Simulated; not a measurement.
# Cd3Te2O: one candidate of a structure search, part 2 of 3

Where does this trial cell of Cd3Te2O go when cell and atoms are let free?

DFT PBE, scalar-relativistic, plane waves, PAW.

**3. Coarse relaxation**

The input, input.yaml:

```yaml
crystal:
  lattice:
    - [-2.92678499, 2.92678499, 4.57395858]
    - [2.92678499, -2.92678499, 4.57395858]
    - [2.92678499, 2.92678499, -4.57395858]
  atoms:
    - { symbol: Cd, position: [0.75, 0.25, 0.5] }
    - { symbol: Cd, position: [0.25, 0.75, 0.5] }
    - { symbol: Cd, position: [0.5, 0.5, 0.0] }
    - { symbol: Te, position: [0.5, 0.0, 0.5] }
    - { symbol: Te, position: [0.0, 0.5, 0.5] }
    - { symbol: O, position: [0.0, 0.0, 0.0] }
basis:
  ecutwfc: 420
kpoints:
  mp_grid: { grid: [4, 4, 4] }
hamiltonian:
  xc: pbe
scf:
  occupations: { method: gaussian, width: 0.1 }
  lower_state_search: "off"
output:
  forces: true
  stress: true
  eigenvalues: true
relax:
  adjacent_minimum: "off"
  f_tol: 0.04
  max_steps: 70
  cell: { stress_tol: 0.4 }
```

The run is started by

```bash
$ dft run input.yaml --threads 1 --pin off --max-ram 2560MiB --backend cpu --events-out ev --progress --plain --runs-dir out
```

What it wrote:

```text
Warning: RAYON_NUM_THREADS=1 ignored (pool sized by the plan → 1); use --threads N
Engine: dft, aarch64-unknown-linux-gnu
Pseudopotentials: kind: paw
Pseudopotential: Cd, paw, valence charge 20, recommended cutoff 420 eV (normal), Cd.paw
Pseudopotential: Te, paw, valence charge 16, recommended cutoff 420 eV (normal), Te.paw
Pseudopotential: O, paw, valence charge 6, recommended cutoff 420 eV (normal), O.paw
Functional definition: PBE
  parameter kappa = 0.804
  parameter beta = 0.06672455060314922
  exchange = pbe_x(kappa = kappa, mu = beta*pi^2/3)
  correlation = pbe_c(beta = beta)
Crystal: 6 atoms, lattice volume = 156.723 Å³
Basis set: ecut = 420 eV, 3079 PW (Γ), exchange–correlation on 90×90×90 points (8 copies of the dense FFT grid, shifted against one another)
Bands: 59, of which v1, the nominal top of the filled ones, is band 49 counted from 1 (48 counted from 0)
Symmetry: 16 space group operations
Space group: I4/mmm (ITA 139), of the structure as read, at distance tolerance 5.4e-5 Å
k-points: 13 of 64
Non-local potential: Cd, projectors of the file, l = 0: 3, l = 1: 2, l = 2: 2, l = 3: 1
Non-local potential: Te, projectors of the file, l = 0: 2, l = 1: 2, l = 2: 2, l = 3: 2
Non-local potential: O, projectors of the file, l = 0: 2, l = 1: 2, l = 2: 1
PAW form: soft (Blöchl's): semilocal exchange-correlation on the pseudo side does not see the compensation charge
PAW one-centre angular grid: Cd, 590 points (default); XC on 64 Gauss nodes
PAW one-centre angular grid: Te, 590 points (default); XC on 64 Gauss nodes
PAW one-centre angular grid: O, 110 points (default); XC on 64 Gauss nodes
Initial density: superposition of atomic densities (neutral atoms: chi_scale 0, normalization atom), corrected by the library's trained network
Initial wavefunctions: pseudopotential atomic-orbital guess
Functional: x = pbe(κ = 0.804, μ = 0.2195149727645171), c = pbe(β = 0.06672455060314922)
SCF iter   1: F=—  HF=-39280.869259 eV  |F-HF|=—  |Δ(HF+E_count)|=         —  Δρ=9.07e-3  dr2=1.40e-1  ethr=1.77e-3  ⟨swp⟩=7.8  Hψ=3226  notcnv=0  defer=7
preconditioner: auto → LDOS  [metal: Δε(μ)=0.095 eV  Ē_g=11.672 eV  σ=0.100 eV  W_gap=0.49  n_scr=50 (ndim 8)  ℏωp=21.8 eV  f_vac=0.124  D(μ)=3.91/eV (n_scr^D=22)  β→1.0]
SCF iter   2: F=—  HF=-39280.847045 eV  |F-HF|=—  |Δ(HF+E_count)|=   2.22e-2  Δρ=5.33e-3  dr2=2.60e-2  ethr=1.43e-4  ⟨swp⟩=2.0  Hψ=1321  notcnv=0  defer=44
SCF iter   3: F=—  HF=-39280.841725 eV  |F-HF|=—  |Δ(HF+E_count)|=   5.32e-3  Δρ=2.48e-3  dr2=9.95e-3  ethr=2.65e-5  ⟨swp⟩=2.0  Hψ=1378  notcnv=0  defer=44
SCF iter   4: F=—  HF=-39280.839174 eV  |F-HF|=—  |Δ(HF+E_count)|=   2.55e-3  Δρ=9.11e-4  dr2=1.27e-3  ethr=1.02e-5  ⟨swp⟩=2.0  Hψ=981  notcnv=0  defer=44
SCF iter   5: F=—  HF=-39280.838894 eV  |F-HF|=—  |Δ(HF+E_count)|=   2.80e-4  Δρ=1.71e-4  dr2=4.00e-5  ethr=1.29e-6  ⟨swp⟩=2.0  Hψ=1039  notcnv=0  defer=44
SCF iter   6: F=—  HF=-39280.838993 eV  |F-HF|=—  |Δ(HF+E_count)|=   9.90e-5  Δρ=5.61e-5  dr2=6.01e-6  ethr=4.08e-8  ⟨swp⟩=2.0  Hψ=1070  notcnv=0  defer=44
SCF iter   7: F=—  HF=-39280.838993 eV  |F-HF|=—  |Δ(HF+E_count)|=   1.49e-7  Δρ=3.97e-5  dr2=2.06e-6  ethr=6.13e-9  ⟨swp⟩=2.0  Hψ=1331  notcnv=0  defer=44
SCF iter   8: F=—  HF=-39280.838992 eV  |F-HF|=—  |Δ(HF+E_count)|=   6.09e-7  Δρ=6.91e-6  dr2=1.25e-7  ethr=2.10e-9  ⟨swp⟩=2.0  Hψ=1319  notcnv=0  defer=44
SCF iter   9: F=-39280.838992 eV  HF=-39280.838992 eV  |F-HF|=2.47e-9  |Δ(HF+E_count)|=   1.40e-9  Δρ=1.45e-6  dr2=4.99e-9  ethr=1.02e-10  ⟨swp⟩=10.3  Hψ=2862  notcnv=0
SCF 1 converged in 9 iterations: F = -39280.838992 eV  dr2 = 4.99e-9
relax step   1: F+E_penalty+E_count = -39280.83899237 eV  Δ(F+E_penalty+E_count) = +0.000e0 eV  max|allowed force component| = 1.735e-18 eV/Å  Δτ_max = 0.0000 Å  P = +19.972 GPa  Ω = 156.723 Å³  (9 SCF iters, dr2 threshold 1.00e-7 eV, accepted)
Crystal: 6 atoms, lattice volume = 164.576 Å³
Basis set: ecut = 420 eV, 3241 PW (Γ), exchange–correlation on 90×90×90 points (8 copies of the dense FFT grid, shifted against one another)
Initial density: handed on by an earlier stage of this run
Initial wavefunctions: those handed on with the density
iter 1 solved again at ethr=7.58e-5 eV; its pass at ethr=3.10e-3 eV (dr2=7.43e-2 eV) is discarded
SCF iter   1: F=—  HF=-39283.092386 eV  |F-HF|=—  |Δ(HF+E_count)|=         —  Δρ=5.64e-3  dr2=7.58e-2  ethr=7.58e-5  ⟨swp⟩=2.1  Hψ=3684  notcnv=0
preconditioner: auto → LDOS  [metal: Δε(μ)=0.077 eV  Ē_g=11.299 eV  σ=0.100 eV  W_gap=0.41  n_scr=50 (ndim 8)  ℏωp=21.3 eV  f_vac=0.123  D(μ)=6.21/eV (n_scr^D=58)  β→1.0]
SCF iter   2: F=—  HF=-39283.080350 eV  |F-HF|=—  |Δ(HF+E_count)|=   1.20e-2  Δρ=3.89e-3  dr2=1.89e-2  ethr=7.58e-5  ⟨swp⟩=2.0  Hψ=1477  notcnv=0
SCF iter   3: F=—  HF=-39283.076507 eV  |F-HF|=—  |Δ(HF+E_count)|=   3.84e-3  Δρ=2.00e-3  dr2=7.14e-3  ethr=1.93e-5  ⟨swp⟩=2.0  Hψ=1396  notcnv=0
SCF iter   4: F=—  HF=-39283.074673 eV  |F-HF|=—  |Δ(HF+E_count)|=   1.83e-3  Δρ=7.11e-4  dr2=1.24e-3  ethr=7.28e-6  ⟨swp⟩=2.0  Hψ=961  notcnv=0
SCF iter   5: F=—  HF=-39283.074379 eV  |F-HF|=—  |Δ(HF+E_count)|=   2.95e-4  Δρ=1.75e-4  dr2=9.26e-5  ethr=1.27e-6  ⟨swp⟩=2.0  Hψ=1064  notcnv=0
SCF iter   6: F=—  HF=-39283.074468 eV  |F-HF|=—  |Δ(HF+E_count)|=   8.94e-5  Δρ=4.73e-5  dr2=4.43e-6  ethr=9.45e-8  ⟨swp⟩=2.2  Hψ=1088  notcnv=0
SCF iter   7: F=-39283.074467 eV  HF=-39283.074467 eV  |F-HF|=9.83e-8  |Δ(HF+E_count)|=   9.21e-7  Δρ=1.35e-5  dr2=3.56e-7  ethr=6.12e-10  ⟨swp⟩=5.4  Hψ=3590  notcnv=0
SCF 2 converged in 7 iterations: F = -39283.074467 eV  dr2 = 3.56e-7
relax step   2: F+E_penalty+E_count = -39283.07446723 eV  Δ(F+E_penalty+E_count) = -2.235e0 eV  max|allowed force component| = 2.891e-18 eV/Å  Δτ_max = 0.0000 Å  P = +11.839 GPa  Ω = 164.576 Å³  energy of the carried Pulay correction = -6.624e-3 eV  (7 SCF iters, dr2 threshold 6.00e-7 eV, accepted)
Crystal: 6 atoms, lattice volume = 170.710 Å³
Basis set: ecut = 420 eV, 3353 PW (Γ), exchange–correlation on 90×90×90 points (8 copies of the dense FFT grid, shifted against one another)
iter 1 solved again at ethr=1.20e-4 eV; its pass at ethr=3.10e-3 eV (dr2=1.18e-1 eV) is discarded
SCF iter   1: F=—  HF=-39284.584387 eV  |F-HF|=—  |Δ(HF+E_count)|=         —  Δρ=5.42e-3  dr2=1.16e-1  ethr=1.20e-4  ⟨swp⟩=1.4  Hψ=3804  notcnv=0
preconditioner: auto → LDOS  [metal: Δε(μ)=0.015 eV  Ē_g=11.017 eV  σ=0.100 eV  W_gap=0.08  n_scr=34 (ndim 8)  ℏωp=20.9 eV  f_vac=0.129  D(μ)=6.03/eV (n_scr^D=60)  β→1.0]
SCF iter   2: F=—  HF=-39284.557878 eV  |F-HF|=—  |Δ(HF+E_count)|=   2.65e-2  Δρ=3.87e-3  dr2=2.22e-2  ethr=1.18e-4  ⟨swp⟩=2.0  Hψ=1207  notcnv=0
SCF iter   3: F=—  HF=-39284.556113 eV  |F-HF|=—  |Δ(HF+E_count)|=   1.77e-3  Δρ=3.02e-3  dr2=1.41e-2  ethr=2.26e-5  ⟨swp⟩=2.0  Hψ=1439  notcnv=0
SCF iter   4: F=—  HF=-39284.551753 eV  |F-HF|=—  |Δ(HF+E_count)|=   4.36e-3  Δρ=4.13e-4  dr2=6.29e-4  ethr=1.44e-5  ⟨swp⟩=2.2  Hψ=1335  notcnv=0
SCF iter   5: F=—  HF=-39284.551790 eV  |F-HF|=—  |Δ(HF+E_count)|=   3.74e-5  Δρ=1.07e-4  dr2=3.47e-5  ethr=6.42e-7  ⟨swp⟩=2.0  Hψ=883  notcnv=0
SCF iter   6: F=—  HF=-39284.551915 eV  |F-HF|=—  |Δ(HF+E_count)|=   1.26e-4  Δρ=6.40e-5  dr2=1.24e-5  ethr=3.54e-8  ⟨swp⟩=2.0  Hψ=1263  notcnv=0
SCF iter   7: F=—  HF=-39284.551914 eV  |F-HF|=—  |Δ(HF+E_count)|=   1.90e-6  Δρ=4.72e-5  dr2=2.99e-6  ethr=1.26e-8  ⟨swp⟩=2.0  Hψ=1337  notcnv=0
SCF iter   8: F=-39284.551913 eV  HF=-39284.551913 eV  |F-HF|=1.58e-7  |Δ(HF+E_count)|=   9.14e-7  Δρ=1.00e-5  dr2=2.52e-7  ethr=6.12e-10  ⟨swp⟩=5.5  Hψ=3308  notcnv=0
SCF 3 converged in 8 iterations: F = -39284.551913 eV  dr2 = 2.52e-7
relax step   3: F+E_penalty+E_count = -39284.55191250 eV  Δ(F+E_penalty+E_count) = -1.477e0 eV  max|allowed force component| = 1.446e-18 eV/Å  Δτ_max = 0.0000 Å  P = +6.754 GPa  Ω = 170.710 Å³  energy of the carried Pulay correction = -1.182e-2 eV  (8 SCF iters, dr2 threshold 6.00e-7 eV, accepted)
[... from here on, the SCF cycles and remarks between the steps are left out ...]
relax step   4: F+E_penalty+E_count = -39285.43922988 eV  Δ(F+E_penalty+E_count) = -8.873e-1 eV  max|allowed force component| = 6.650e-18 eV/Å  Δτ_max = 0.0000 Å  P = +3.111 GPa  Ω = 174.533 Å³  energy of the carried Pulay correction = -1.533e-2 eV  (7 SCF iters, dr2 threshold 6.00e-7 eV, accepted)
relax step   5: F+E_penalty+E_count = -39285.95662070 eV  Δ(F+E_penalty+E_count) = -5.174e-1 eV  max|allowed force component| = 1.735e-18 eV/Å  Δτ_max = 0.0000 Å  P = +0.958 GPa  Ω = 174.997 Å³  energy of the carried Pulay correction = -1.655e-2 eV  (8 SCF iters, dr2 threshold 6.00e-7 eV, accepted)
relax step   6: F+E_penalty+E_count = -39286.15939609 eV  Δ(F+E_penalty+E_count) = -2.028e-1 eV  max|allowed force component| = 3.469e-18 eV/Å  Δτ_max = 0.0000 Å  P = -0.139 GPa  Ω = 170.245 Å³  energy of the carried Pulay correction = -1.422e-2 eV  (8 SCF iters, dr2 threshold 6.00e-7 eV, accepted)
relax step   7: F+E_penalty+E_count = -39286.16176652 eV  Δ(F+E_penalty+E_count) = -2.370e-3 eV  max|allowed force component| = 6.324e-29 eV/Å  Δτ_max = 0.0000 Å  P = -0.026 GPa  Ω = 170.914 Å³  energy of the carried Pulay correction = -1.457e-2 eV  (5 SCF iters, dr2 threshold 6.00e-7 eV, accepted)
relax step   8: F+E_penalty+E_count = -39286.42008566 eV  Δ(F+E_penalty+E_count) = -2.583e-1 eV  max|allowed force component| = 2.406e-29 eV/Å  Δτ_max = 0.0000 Å  P = +1.874 GPa  Ω = 170.914 Å³  stress off target by 5.28e0 GPa  SCF on the basis re-selected at this cell (its energy is not comparable with the rows above)  (8 SCF iters)
relax step   9: F+E_penalty+E_count = -39286.50983305 eV  Δ(F+E_penalty+E_count) = -8.975e-2 eV  max|allowed force component| = 6.313e-29 eV/Å  Δτ_max = 0.0000 Å  P = +1.147 GPa  Ω = 174.104 Å³  energy of the carried Pulay correction = -2.692e-3 eV  (7 SCF iters, dr2 threshold 6.00e-7 eV, accepted)
relax step  10: F+E_penalty+E_count = -39286.55077986 eV  Δ(F+E_penalty+E_count) = -4.095e-2 eV  max|allowed force component| = 2.104e-29 eV/Å  Δτ_max = 0.0000 Å  P = -0.404 GPa  Ω = 183.225 Å³  energy of the carried Pulay correction = -1.138e-2 eV  (6 SCF iters, dr2 threshold 6.00e-7 eV, accepted)
relax step  11: F+E_penalty+E_count = -39286.56400601 eV  Δ(F+E_penalty+E_count) = -1.323e-2 eV  max|allowed force component| = 3.469e-18 eV/Å  Δτ_max = 0.0000 Å  P = -0.057 GPa  Ω = 181.168 Å³  energy of the carried Pulay correction = -9.563e-3 eV  (7 SCF iters, dr2 threshold 6.00e-7 eV, accepted)
relax step  12: F+E_penalty+E_count = -39286.52858836 eV  Δ(F+E_penalty+E_count) = +3.542e-2 eV  max|allowed force component| = 1.156e-18 eV/Å  Δτ_max = 0.0000 Å  P = +1.395 GPa  Ω = 176.147 Å³  energy of the carried Pulay correction = -6.402e-3 eV  (9 SCF iters, dr2 threshold 6.00e-7 eV, rejected (line search))
relax step  13: F+E_penalty+E_count = -39286.57686989 eV  Δ(F+E_penalty+E_count) = -1.286e-2 eV  max|allowed force component| = 3.469e-18 eV/Å  Δτ_max = 0.0000 Å  P = +0.049 GPa  Ω = 180.730 Å³  energy of the carried Pulay correction = -9.506e-3 eV  (9 SCF iters, accepted)
relax step  14: F+E_penalty+E_count = -39286.57571139 eV  Δ(F+E_penalty+E_count) = +1.158e-3 eV  max|allowed force component| = 4.156e-19 eV/Å  Δτ_max = 0.0000 Å  P = -0.016 GPa  Ω = 181.973 Å³  energy of the carried Pulay correction = -1.120e-2 eV  (7 SCF iters, dr2 threshold 5.94e-7 eV, accepted)
relax step  15: F+E_penalty+E_count = -39286.57886530 eV  Δ(F+E_penalty+E_count) = -3.154e-3 eV  max|allowed force component| = 1.012e-18 eV/Å  Δτ_max = 0.0000 Å  P = -0.007 GPa  Ω = 181.557 Å³  energy of the carried Pulay correction = -1.062e-2 eV  (6 SCF iters, dr2 threshold 4.53e-7 eV, accepted)
Basis set: ecut = 420 eV, 3533 PW (Γ), exchange–correlation on 100×100×100 points (8 copies of the dense FFT grid, shifted against one another)
iter 1 solved again at ethr=4.04e-7 eV; its pass at ethr=3.10e-3 eV (dr2=3.96e-4 eV) is discarded
SCF iter   1: F=—  HF=-39286.595909 eV  |F-HF|=—  |Δ(HF+E_count)|=         —  Δρ=5.70e-4  dr2=1.13e-4  ethr=4.04e-7  ⟨swp⟩=3.5  Hψ=4789  notcnv=0
preconditioner: auto → LDOS  [metal: Δε(μ)=0.040 eV  Ē_g=10.556 eV  σ=0.100 eV  W_gap=0.22  n_scr=36 (ndim 8)  ℏωp=20.3 eV  f_vac=0.124  D(μ)=5.32/eV (n_scr^D=32)  β→1.0]
SCF iter   2: F=—  HF=-39286.597878 eV  |F-HF|=—  |Δ(HF+E_count)|=   1.97e-3  Δρ=1.23e-4  dr2=1.96e-5  ethr=1.15e-7  ⟨swp⟩=2.0  Hψ=1119  notcnv=0
SCF iter   3: F=—  HF=-39286.597852 eV  |F-HF|=—  |Δ(HF+E_count)|=   2.53e-5  Δρ=2.29e-5  dr2=1.03e-6  ethr=2.00e-8  ⟨swp⟩=2.0  Hψ=1104  notcnv=0
SCF iter   4: F=—  HF=-39286.597892 eV  |F-HF|=—  |Δ(HF+E_count)|=   3.97e-5  Δρ=1.18e-5  dr2=3.08e-7  ethr=1.05e-9  ⟨swp⟩=1.4  Hψ=772  notcnv=0
SCF iter   5: F=-39286.597892 eV  HF=-39286.597892 eV  |F-HF|=5.09e-11  |Δ(HF+E_count)|=   2.07e-8  Δρ=1.27e-6  dr2=1.82e-9  ethr=3.92e-12  ⟨swp⟩=5.2  Hψ=3416  notcnv=0
SCF 16 converged in 5 iterations: F = -39286.597892 eV  dr2 = 1.82e-9
relax step  16: F+E_penalty+E_count = -39286.59789205 eV  Δ(F+E_penalty+E_count) = -1.903e-2 eV  max|allowed force component| = 1.682e-28 eV/Å  Δτ_max = 0.0000 Å  P = +0.064 GPa  Ω = 181.557 Å³  stress off target by 1.28e-1 GPa  SCF on the basis re-selected at this cell (its energy is not comparable with the rows above)  (5 SCF iters)
basis re-selected at this cell: Δ(F+E_penalty+E_count) = -1.903e-2 eV, ΔP = +0.071 GPa vs the last step (what re-selecting the basis moved, of the pressure what is left beyond the Pulay correction that the steps carried, after the strain that the cell walked since its last selection, with what the two solves' SCF thresholds leave and, on support functions, any second-order correction that the steps lacked; it is no measure of the basis error at this ecutwfc). The dense FFT grid was sized anew with the basis: this SCF ran on 50×50×50 points, the steps before it on 48×48×48, so part of this shift can come from that change (see relax.cell in the input reference). This SCF's stress stands 1.28e-1 GPa from its target on what of the cell is left free (relax.cell.stress_tol is 4.00e-1 GPa) and its largest allowed force component is 1.68e-28 eV/Å (relax.f_tol is 4.00e-2 eV/Å): within both
SCF converged after 5 iterations
Free energy (F): -39286.597892 eV
Harris-Foulkes:  -39286.597892 eV  (|F-HF|=5.09e-11)
Internal energy: -39286.571148 eV  (E = F + TS)
E sigma→0 (E₀):  -39286.584520 eV
Entropy (-TS):   -0.026744 eV (-4.457 meV/atom)
Fermi energy:    7.974028 eV
--- Per-component energies (eV) ---
  E_band       = -2141.653390
  E_kinetic    = 2043.663811
  E_local      = -14864.320837  (includes V_loc(G=0)·N_el)
  E_nonlocal   = -475.449655
  E_hartree    = 7264.785886
  E_xc         = -849.049457
  E_vxc        = -962.244797  (∫ρ·V_xc dr)
  E_paw        = -21729.448575  (= ΣΔE_a)
  E_vpaw       = -2412.875541  (= ΣTr[D̂ρ^β])
  E_aug_tail   = 0.001899  (compensation charges beyond the density's cutoff)
  E_ewald      = -10676.754220
  E_smearing   = -0.026744  (= −TS)
  E_closure    = -0.000000  (closes the sum)
  Σ components = -39286.597892   (vs F -39286.597892, Δ=0.00e0)
--- Forces (eV/Å), atoms counted from 1 ---
  atom   1  Cd     0.00000000     0.00000000     0.00000000
  atom   2  Cd     0.00000000     0.00000000     0.00000000
  atom   3  Cd    -0.00000000    -0.00000000     0.00000000
  atom   4  Te     0.00000000     0.00000000    -0.00000000
  atom   5  Te     0.00000000     0.00000000     0.00000000
  atom   6  O      0.00000000    -0.00000000    -0.00000000
  max |Σ_I F_I| component: 2.03e-28 eV/Å
--- Stress (GPa, compression-positive) ---
        0.032409       0.000000       0.000000
        0.000000       0.032409       0.000000
        0.000000       0.000000       0.127550
  P = ⅓ Tr σ = 0.0641 GPa (0.641 kbar)
--- Band table (eV; the first three rows and the last of 13) ---
  k-point 0: bands = ["-95.6928", "-94.6430", "-94.6430", "-56.7688", "-56.7509", "-56.7509", "-55.7128", "-55.7128", "-55.7120", "-55.7120", "-55.6764", "-55.6763", "-29.6980", "-29.6978", "-29.6945", "-29.6872", "-29.6561", "-29.6561", "-29.6322", "-29.6309", "-29.6309", "-29.6282", "-8.8786", "-4.3928", "-3.9653", "-1.6705", "-1.5978", "-1.5978", "-1.3953", "-0.6529", "-0.6180", "-0.6149", "-0.5840", "-0.5539", "-0.5539", "-0.4955", "-0.4555", "-0.4555", "-0.4281", "-0.3558", "2.8463", "2.8463", "3.6795", "4.5294", "4.9039", "5.0834", "5.0834", "6.6897", "6.8721", "9.3353", "9.3353", "9.5393", "9.5393", "10.6339", "11.3802", "12.9402", "13.1959", "14.2728", "14.5243"]
  k-point 1: bands = ["-95.6928", "-94.6430", "-94.6430", "-56.7688", "-56.7510", "-56.7510", "-55.7128", "-55.7124", "-55.7124", "-55.7120", "-55.6763", "-55.6763", "-29.6961", "-29.6953", "-29.6945", "-29.6899", "-29.6565", "-29.6557", "-29.6313", "-29.6309", "-29.6305", "-29.6288", "-8.8269", "-4.2142", "-3.9052", "-1.7093", "-1.6254", "-1.6186", "-1.5604", "-1.5450", "-0.6348", "-0.6015", "-0.5651", "-0.5378", "-0.5029", "-0.4921", "-0.4598", "-0.4532", "-0.4367", "-0.4342", "2.3341", "4.1714", "4.1990", "4.3543", "4.4123", "5.1573", "6.0384", "6.3849", "8.0237", "8.3587", "8.9169", "9.3395", "9.5443", "11.2053", "11.6333", "11.9578", "12.1683", "14.6647", "14.7737"]
  k-point 2: bands = ["-95.6928", "-94.6430", "-94.6430", "-56.7688", "-56.7510", "-56.7510", "-55.7129", "-55.7129", "-55.7120", "-55.7120", "-55.6763", "-55.6763", "-29.6944", "-29.6944", "-29.6926", "-29.6926", "-29.6569", "-29.6553", "-29.6317", "-29.6300", "-29.6295", "-29.6293", "-8.7797", "-3.9037", "-3.7959", "-2.2198", "-1.8802", "-1.7342", "-1.6532", "-1.6382", "-0.6696", "-0.5800", "-0.5742", "-0.5481", "-0.4958", "-0.4907", "-0.4893", "-0.4531", "-0.4509", "-0.3553", "1.3666", "3.9732", "4.9819", "5.7588", "5.7788", "5.8708", "6.0119", "6.2402", "7.5265", "7.9301", "8.1312", "8.8466", "9.3722", "10.8583", "11.5919", "12.0558", "12.0718", "13.1900", "14.9155"]
  k-point 12: bands = ["-95.6928", "-94.6430", "-94.6430", "-56.7688", "-56.7509", "-56.7509", "-55.7128", "-55.7128", "-55.7120", "-55.7120", "-55.6764", "-55.6763", "-29.6980", "-29.6978", "-29.6945", "-29.6872", "-29.6561", "-29.6561", "-29.6321", "-29.6309", "-29.6309", "-29.6283", "-8.8768", "-4.3157", "-4.0358", "-1.6699", "-1.6011", "-1.6011", "-1.3504", "-0.9252", "-0.7128", "-0.6535", "-0.5781", "-0.5229", "-0.5229", "-0.4663", "-0.4663", "-0.4286", "-0.3558", "-0.0693", "2.4058", "2.7551", "2.7551", "5.1126", "5.1126", "5.4522", "6.4371", "6.7914", "7.8456", "8.2053", "9.3460", "9.3460", "10.3514", "10.4203", "10.4203", "12.0075", "13.0041", "13.0041", "13.2887"]
--- Relaxed structure (14 steps of the walk, 13 accepted, 2 SCFs on fresh bases) ---
  F+E_penalty+E_count = -39286.59789205 eV   max|allowed force component| = 1.682e-28 eV/Å   (the final SCF, on the basis selected at the relaxed cell)
  cell:  # Å, volume = 181.5574 Å³
    - [-2.7099448272835214, 2.7099448272835214, 6.180633552700406]
    - [2.7099448272835214, -2.7099448272835214, 6.180633552700406]
    - [2.7099448272835214, 2.7099448272835214, -6.180633552700406]
  atoms:
    - { symbol: Cd, position: [0.75, 0.24999999999999997, 0.5] }
    - { symbol: Cd, position: [0.24999999999999997, 0.75, 0.5] }
    - { symbol: Cd, position: [0.49999999999999994, 0.49999999999999994, 5.10962359741645e-34] }
    - { symbol: Te, position: [0.5, -4.177558119656264e-34, 0.5] }
    - { symbol: Te, position: [-1.4490259797984738e-34, 0.5, 0.5] }
    - { symbol: O, position: [4.099180833809117e-35, -3.1467289816894485e-34, -3.4353270291088577e-34] }
```

Wall time 1.9 min (1 thread of Arm Neoverse V2, shared host); peak memory 0.49 GiB.

Relaxation path:

| step | E - E(step 1) (eV/cell) | largest force component (eV/Å) | pressure (GPa) | volume (Å³) |
| --- | --- | --- | --- | --- |
| 1 | 0.0000 | 0.0000 | 19.97 | 156.72 |
| 2 | -2.2355 | 0.0000 | 11.84 | 164.58 |
| 3 | -3.7129 | 0.0000 | 6.75 | 170.71 |
| 4 | -4.6002 | 0.0000 | 3.11 | 174.53 |
| 5 | -5.1176 | 0.0000 | 0.96 | 175.00 |
| 6 | -5.3204 | 0.0000 | -0.14 | 170.25 |
| 7 | -5.3228 | 0.0000 | -0.03 | 170.91 |
| 8 | -5.5811 | 0.0000 | 1.87 | 170.91 |
| 9 | -5.6708 | 0.0000 | 1.15 | 174.10 |
| 10 | -5.7118 | 0.0000 | -0.40 | 183.23 |
| 11 | -5.7250 | 0.0000 | -0.06 | 181.17 |
| 12 | -5.6896 | 0.0000 | 1.39 | 176.15 |
| 13 | -5.7379 | 0.0000 | 0.05 | 180.73 |
| 14 | -5.7367 | 0.0000 | -0.02 | 181.97 |
| 15 | -5.7399 | 0.0000 | -0.01 | 181.56 |
| 16 | -5.7589 | 0.0000 | 0.06 | 181.56 |

Step 1 is the start. Steps 8, 16 each repeat the geometry before them on a plane-wave basis chosen anew, so the energy can jump there without any move. Step 12 was tried and not accepted.

Lengths and angles in the start's conventional setting:

|  | before | after | change |
| --- | --- | --- | --- |
| a (Å) | 5.854 | 5.420 | -7.4 % |
| b (Å) | 5.854 | 5.420 | -7.4 % |
| c (Å) | 9.148 | 12.361 | +35.1 % |
| volume (Å³/atom) | 26.12 | 30.26 | +15.8 % |
| shortest distance (Å) | 2.287 | 2.710 | +18.5 % |
| space group (0.01 Å) | I4/mmm | I4/mmm | same |

Forces and stress were held to the start's 16 operations: a distortion of lower symmetry was not tested.

(Continued in part 3 of 3.)
